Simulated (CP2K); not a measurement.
# GeSiH4O (SMILES [SiH3][O][GeH]): MNDO

Aim: the vertical ionisation energy of GeSiH4O at MNDO, from 2 runs. 

The results are computed with CP2K 2026.2.

1 further run of the same task is left out (set aside as unsound or not needed).

### 1 The molecule

The species is GeSiH4O (7 atoms), meant as a singlet with charge 0. As SMILES, `[SiH3][O][GeH]`. The coordinates come from a PBE0-D4/def2-TZVP relaxation. This is one conformer, not always the lowest.

Bond lengths: Si1–O2 1.643 Å, O2–Ge3 1.789 Å, Si1–H4 1.490 Å, Si1–H5 1.485 Å, Si1–H6 1.485 Å, Ge3–H7 1.605 Å. Angles: Si1–O2–Ge3 134.1°, O2–Si1–H4 110.8°, O2–Si1–H5 109.3°, O2–Si1–H6 109.3°, O2–Ge3–H7 93.5°, H4–Si1–H5 109.1°, H4–Si1–H6 109.1°, H5–Si1–H6 109.4°.

### 2 Energy and forces at MNDO

The input, calc.inp:

```
&FORCE_EVAL
 METHOD Quickstep
 &DFT
  # Quickstep
  &QS
   METHOD MNDO
   EPS_DEFAULT 1.0E-10
   &SE
    &COULOMB
     CUTOFF [angstrom] 50
     RC_RANGE [angstrom] 0
    &END
    &EXCHANGE
     CUTOFF [angstrom] 50
     RC_RANGE [angstrom] 0
    &END
   &END
  &END
  &POISSON
   PERIODIC NONE
   POISSON_SOLVER ANALYTIC
  &END
  &SCF
   SCF_GUESS ATOMIC
   EPS_SCF 1.0E-07
   MAX_SCF 150
   &DIAGONALIZATION
    ALGORITHM STANDARD
   &END
   &MIXING
    METHOD DIRECT_P_MIXING
    ALPHA 0.4
   &END
  &END
  &PRINT
   &MOMENTS
    PERIODIC F
    REFERENCE COM
    MAX_MOMENT 1
   &END
   &MO ON
    ENERGIES T
    OCCUPATION_NUMBERS T
    NDIGITS 6
    &EACH
     QS_SCF 0
    &END
    ADD_LAST NUMERIC
   &END
   &HIRSHFELD OFF
   &END
  &END
 &END
 # atoms, cell and kinds
 &SUBSYS
  &CELL
   ABC 14.1 13.7 12.6
   PERIODIC NONE
  &END
  &COORD
   Si     5.969150     7.428350     6.046400
   O      7.244350     6.638150     6.716600
   Ge     7.972250     5.021250     6.477100
   H      5.301650     6.579850     5.019100
   H      6.449950     8.678750     5.405400
   H      4.988350     7.765550     7.109300
   H      9.111650     5.262350     7.580900
  &END
 &END
 &PRINT
  &FORCES ON
  &END
 &END
&END

&GLOBAL
 PROJECT_NAME calc
 RUN_TYPE ENERGY_FORCE
 PRINT_LEVEL MEDIUM
&END
```

Run with:

```bash
$ OMP_NUM_THREADS=1 cp2k.psmp -i calc.inp -o calc.out
```

The program printed:

```text
CP2K| version string:                                       CP2K version 2026.2
 CP2K| Input file name                                                  calc.inp

 GLOBAL| Basis set file name                                           BASIS_SET
 GLOBAL| Potential file name                                           POTENTIAL
 GLOBAL| Coordinate file name                                      __STD_INPUT__
 GLOBAL| Method name                                                        CP2K
 GLOBAL| Project name                                                       calc
 GLOBAL| Run type                                                   ENERGY_FORCE
 GLOBAL| FFT library                                                       FFTW3
 GLOBAL| Diagonalization library                                       ScaLAPACK
 GLOBAL| Global print level                                               MEDIUM
 GLOBAL| Total number of message passing processes                             1
 GLOBAL| Number of threads for this process                                    1
 GLOBAL| CPU model name                                 Intel(R) Xeon(R) 6975P-C

 CELL| Volume [angstrom^3]:                                          2433.942000
 CELL| Vector a [angstrom]:      14.100     0.000     0.000   |a| =    14.100000
 CELL| Vector b [angstrom]:       0.000    13.700     0.000   |b| =    13.700000
 CELL| Vector c [angstrom]:       0.000     0.000    12.600   |c| =    12.600000
 CELL| Angle (b,c), alpha [degree]:                                    90.000000
 CELL| Angle (a,c), beta  [degree]:                                    90.000000
 CELL| Angle (a,b), gamma [degree]:                                    90.000000
 CELL| Numerically orthorhombic:                                             YES
 CELL| Periodicity                                                          NONE

 GENERATE|  Preliminary Number of Bonds generated:                             0
 GENERATE|  Achieved consistency in connectivity generation.

                                   2008 - 2015

 SEMIEMPIRICAL|                             Coulomb Integral cutoff/taper values
 SEMIEMPIRICAL| Cutoff [a.u.]                                             94.486
 SEMIEMPIRICAL| Taper  [a.u.]                                             94.486
 SEMIEMPIRICAL| Range  [a.u.]                                              0.000

 SEMIEMPIRICAL|                            Exchange Integral cutoff/taper values
 SEMIEMPIRICAL| Cutoff [a.u.]                                             94.486
 SEMIEMPIRICAL| Taper  [a.u.]                                             94.486
 SEMIEMPIRICAL| Range  [a.u.]                                              0.000

 ATOMIC KIND INFORMATION

  1. Atomic kind: Si                                    Number of atoms:       1

     Orbital Basis Set                                            Silicon_STO-6G

       Number of orbital shell sets:                                           2
       Number of orbital shells:                                               2
       Number of primitive Cartesian functions:                               12
       Number of Cartesian basis functions:                                    4
       Number of spherical basis functions:                                    4
       Norm type:                                                              2

     AE Potential information for                                        Silicon
       Gaussian exponent of the core charge distribution:               1.623245
       Electronic configuration (s p d ...):                       2   2   0   0

  2. Atomic kind: O                                     Number of atoms:       1

     Orbital Basis Set                                             Oxygen_STO-6G

       Number of orbital shell sets:                                           2
       Number of orbital shells:                                               2
       Number of primitive Cartesian functions:                               12
       Number of Cartesian basis functions:                                    4
       Number of spherical basis functions:                                    4
       Norm type:                                                              2

     AE Potential information for                                         Oxygen
       Gaussian exponent of the core charge distribution:               3.753049
       Electronic configuration (s p d ...):                       2   4   0   0

  3. Atomic kind: Ge                                    Number of atoms:       1

     Orbital Basis Set                                          Germanium_STO-6G

       Number of orbital shell sets:                                           2
       Number of orbital shells:                                               2
       Number of primitive Cartesian functions:                               12
       Number of Cartesian basis functions:                                    4
       Number of spherical basis functions:                                    4
       Norm type:                                                              2

     AE Potential information for                                      Germanium
       Gaussian exponent of the core charge distribution:               1.343725
       Electronic configuration (s p d ...):                       2   2   0   0

  4. Atomic kind: H                                     Number of atoms:       4

     Orbital Basis Set                                           Hydrogen_STO-6G

       Number of orbital shell sets:                                           1
       Number of orbital shells:                                               1
       Number of primitive Cartesian functions:                                6
       Number of Cartesian basis functions:                                    1
       Number of spherical basis functions:                                    1
       Norm type:                                                              2

     AE Potential information for                                       Hydrogen
       Gaussian exponent of the core charge distribution:              12.500000
       Electronic configuration (s p d ...):                       1   0   0   0

 MOLECULE KIND INFORMATION

 All atoms are their own molecule, skipping detailed information

 TOTAL NUMBERS AND MAXIMUM NUMBERS

  Total number of            - Atomic kinds:                                   4
                             - Atoms:                                          7
                             - Shell sets:                                    10
                             - Shells:                                        10
                             - Primitive Cartesian functions:                 60
                             - Cartesian basis functions:                     16
                             - Spherical basis functions:                     16

  Maximum angular momentum of the orbital basis functions:                     1

 MODULE QUICKSTEP: ATOMIC COORDINATES IN ANGSTROM

   Atom Kind Element         X             Y             Z       Z(eff)     Mass
      1    1 Si   14      5.969150      7.428350      6.046400   4.0000  28.0855
      2    2 O     8      7.244350      6.638150      6.716600   6.0000  15.9994
      3    3 Ge   32      7.972250      5.021250      6.477100   4.0000  72.6400
      4    4 H     1      5.301650      6.579850      5.019100   1.0000   1.0079
      5    4 H     1      6.449950      8.678750      5.405400   1.0000   1.0079
      6    4 H     1      4.988350      7.765550      7.109300   1.0000   1.0079
      7    4 H     1      9.111650      5.262350      7.580900   1.0000   1.0079

 SCF PARAMETERS         Density guess:                                    ATOMIC
                        --------------------------------------------------------
                        max_scf:                                             150
                        max_scf_history:                                       0
                        max_diis:                                              4
                        --------------------------------------------------------
                        eps_scf:                                        1.00E-07
                        eps_scf_history:                                0.00E+00
                        eps_diis:                                       1.00E-01
                        eps_eigval:                                     1.00E-05
                        --------------------------------------------------------
                        level_shift [a.u.]:                             0.000000
                        --------------------------------------------------------
                        Mixing method:                           DIRECT_P_MIXING
                        --------------------------------------------------------
                        No outer SCF

 PW_GRID| Information for grid number                                          1
 PW_GRID| Cutoff [a.u.]                                                      1.0
 PW_GRID| spherical cutoff:                                                   NO
 PW_GRID|   Bounds   1             -6       5                Points:          12
 PW_GRID|   Bounds   2             -6       5                Points:          12
 PW_GRID|   Bounds   3             -6       5                Points:          12
 PW_GRID| Volume element (a.u.^3)   9.505         Volume (a.u.^3)     16425.0550
 PW_GRID| Grid span                                                    FULLSPACE

 POISSON| Solver                                                        ANALYTIC
 POISSON| Periodicity                                                       NONE

 Extrapolation method: initial_guess

 Number of electrons:                                                         18
 Number of occupied orbitals:                                                  9
 Number of molecular orbitals:                                                 9

 Number of orbital functions:                                                 16
 Number of independent orbital functions:                                     16

 SCF WAVEFUNCTION OPTIMIZATION

  Step     Update method      Time    Convergence         Total energy    Change
  ------------------------------------------------------------------------------
     1 P_Mix/Diag. 0.40E+00    0.0     0.66613762       -16.5730362025 -1.66E+01
     2 P_Mix/Diag. 0.40E+00    0.0     0.39935994       -17.7001973637 -1.13E+00
     3 P_Mix/Diag. 0.40E+00    0.0     0.23971561       -18.5513576054 -8.51E-01
     4 P_Mix/Diag. 0.40E+00    0.0     0.14535821       -19.1271617019 -5.76E-01
     5 P_Mix/Diag. 0.40E+00    0.0     0.08931336       -19.4967774944 -3.70E-01
     6 DIIS/Diag.  0.29E-02    0.0     0.07769071       -19.7275148548 -2.31E-01
     7 DIIS/Diag.  0.58E-03    0.0     0.00137685       -20.0873032268 -3.60E-01
     8 DIIS/Diag.  0.62E-03    0.0     0.02447126       -20.0873022294  9.97E-07
     9 DIIS/Diag.  0.62E-02    0.0     0.02452927       -20.0865400337  7.62E-04
    10 DIIS/Diag.  0.66E-03    0.0     0.00234237       -20.0873026433 -7.63E-04
    11 DIIS/Diag.  0.37E-04    0.0     0.00011519       -20.0873104318 -7.79E-06
    12 DIIS/Diag.  0.15E-04    0.0     0.00006072       -20.0873104574 -2.55E-08
    13 DIIS/Diag.  0.51E-05    0.0     0.00002670       -20.0873104624 -5.08E-09
    14 DIIS/Diag.  0.66E-06    0.0     0.00000298       -20.0873104628 -3.81E-10
    15 DIIS/Diag.  0.25E-06    0.0     0.00000079       -20.0873104628 -7.94E-12
    16 DIIS/Diag.  0.70E-07    0.0     0.00000007       -20.0873104628 -6.54E-13

  *** SCF run converged in    16 steps ***

  Core-core repulsion energy [eV]:                            737.06915709654618
  Core Hamiltonian energy [eV]:                              -861.98411900556869
  Two-electron integral energy [eV]:                         -843.37710748133236
  Electronic energy [eV]:                                   -1283.67267274623487

  Total energy [eV]:                                         -546.60351564968880

  Atomic reference energy [eV]:                               544.78344590809263
  Heat of formation [kcal/mol]:                               -41.97180865888829

 MO| EIGENVALUES AND OCCUPATION NUMBERS
 MO|
 MO|  Index      Eigenvalue [a.u.]        Eigenvalue [eV]             Occupation
 MO|      1              -1.407309             -38.294824               2.000000
 MO|      2              -0.691537             -18.817679               2.000000
 MO|      3              -0.561327             -15.274495               2.000000
 MO|      4              -0.481870             -13.112338               2.000000
 MO|      5              -0.474866             -12.921759               2.000000
 MO|      6              -0.440590             -11.989071               2.000000
 MO|      7              -0.399998             -10.884488               2.000000
 MO|      8              -0.394162             -10.725706               2.000000
 MO|      9              -0.286094              -7.785007               2.000000
 MO| Sum:                                                              18.000000
 MO| E(Fermi):           -0.286094 a.u.         -7.785007 eV

 POPULATION ANALYSIS

  # Atom   Element   Kind        Atomic population                    Net charge
       1      Si        1                 2.436924                      1.563076
       2      O         2                 6.938418                     -0.938418
       3      Ge        3                 2.969752                      1.030248
       4      H         4                 1.389676                     -0.389676
       5      H         4                 1.373451                     -0.373451
       6      H         4                 1.373492                     -0.373492
       7      H         4                 1.518287                     -0.518287
 # Total charge                          18.000000                      0.000000

 SE_DIPOLE| Dipole type                                             non-periodic
 SE_DIPOLE| Moment [a.u.]           0.12340688       0.63831652       0.44605713
 SE_DIPOLE| Moment [Debye]          0.31366898       1.62243861       1.13376402
 SE_DIPOLE| Derivative [a.u.]       0.00000000       0.00000000       0.00000000

 ENERGY| Total FORCE_EVAL ( QS ) energy [hartree]            -20.087310462822771

 FORCES| Atomic forces [hartree/bohr]
 FORCES|   Atom     x               y               z               |f|
 FORCES|      1 -1.37258943E-02  1.93438136E-02 -1.45196938E-03   2.37632387E-02
 FORCES|      2 -1.25776101E-02 -2.48400606E-02 -2.40205391E-02   3.67724242E-02
 FORCES|      3  1.95848035E-02  3.58106630E-02  3.58686459E-02   5.43371684E-02
 FORCES|      4  1.64511251E-02  1.82643299E-02  2.39009208E-02   3.42852633E-02
 FORCES|      5 -1.05941080E-02 -2.89840281E-02  1.36107238E-02   3.37277454E-02
 FORCES|      6  2.18225111E-02 -8.73022931E-03 -2.41722736E-02   3.37155410E-02
 FORCES|      7 -2.09608271E-02 -1.08644885E-02 -2.37355084E-02   3.34778695E-02
 FORCES| Sum     1.94289029E-16  4.16333634E-16 -5.55111512E-17
 FORCES| Total atomic force                                       4.62777927E-16

 MEMORY| Estimated peak process memory [MiB]                                 187

 -------------------------------------------------------------------------------
 ----                             MULTIGRID INFO                            ----
 -------------------------------------------------------------------------------
 total grid count     :          1806              cutoff [a.u.]            1.00

 -------------------------------------------------------------------------------
 -                                                                             -
 -                                T I M I N G                                  -
 -                                                                             -
 -------------------------------------------------------------------------------
 SUBROUTINE                       CALLS  ASD         SELF TIME        TOTAL TIME
                                MAXIMUM       AVERAGE  MAXIMUM  AVERAGE  MAXIMUM
 CP2K                                 1  1.0    0.004    0.004    0.030    0.030
 qs_forces                            1  2.0    0.000    0.000    0.022    0.022
 qs_energies                          1  3.0    0.000    0.000    0.021    0.021
 scf_env_do_scf                       1  4.0    0.000    0.000    0.020    0.020
 scf_env_do_scf_inner_loop           16  5.0    0.001    0.001    0.020    0.020
 qs_scf_new_mos                      16  6.0    0.000    0.000    0.014    0.014
 calculate_dm_sparse                 16  7.0    0.000    0.000    0.007    0.007
 cp_dbcsr_plus_fm_fm_t               16  8.0    0.000    0.000    0.007    0.007
 dbcsr_multiply_generic              16  9.0    0.000    0.000    0.006    0.006
 rebuild_ks_matrix                   17  6.8    0.000    0.000    0.004    0.004
 build_se_fock_matrix                17  7.8    0.000    0.000    0.004    0.004
 qs_ks_update_qs_env                 16  6.0    0.000    0.000    0.004    0.004
 build_fock_matrix_coulomb           17  8.8    0.001    0.001    0.003    0.003
 qs_init_subsys                       1  2.0    0.000    0.000    0.003    0.003
 make_m2s                            32 10.0    0.000    0.000    0.003    0.003
 -------------------------------------------------------------------------------

 -------------------------------------------------------------------------------
```

Wall time 0.97 s (1 thread of Intel Xeon 6975P-C (Granite Rapids), shared host); peak memory 0.18 GiB.

(Continued in part 2 of 2.)
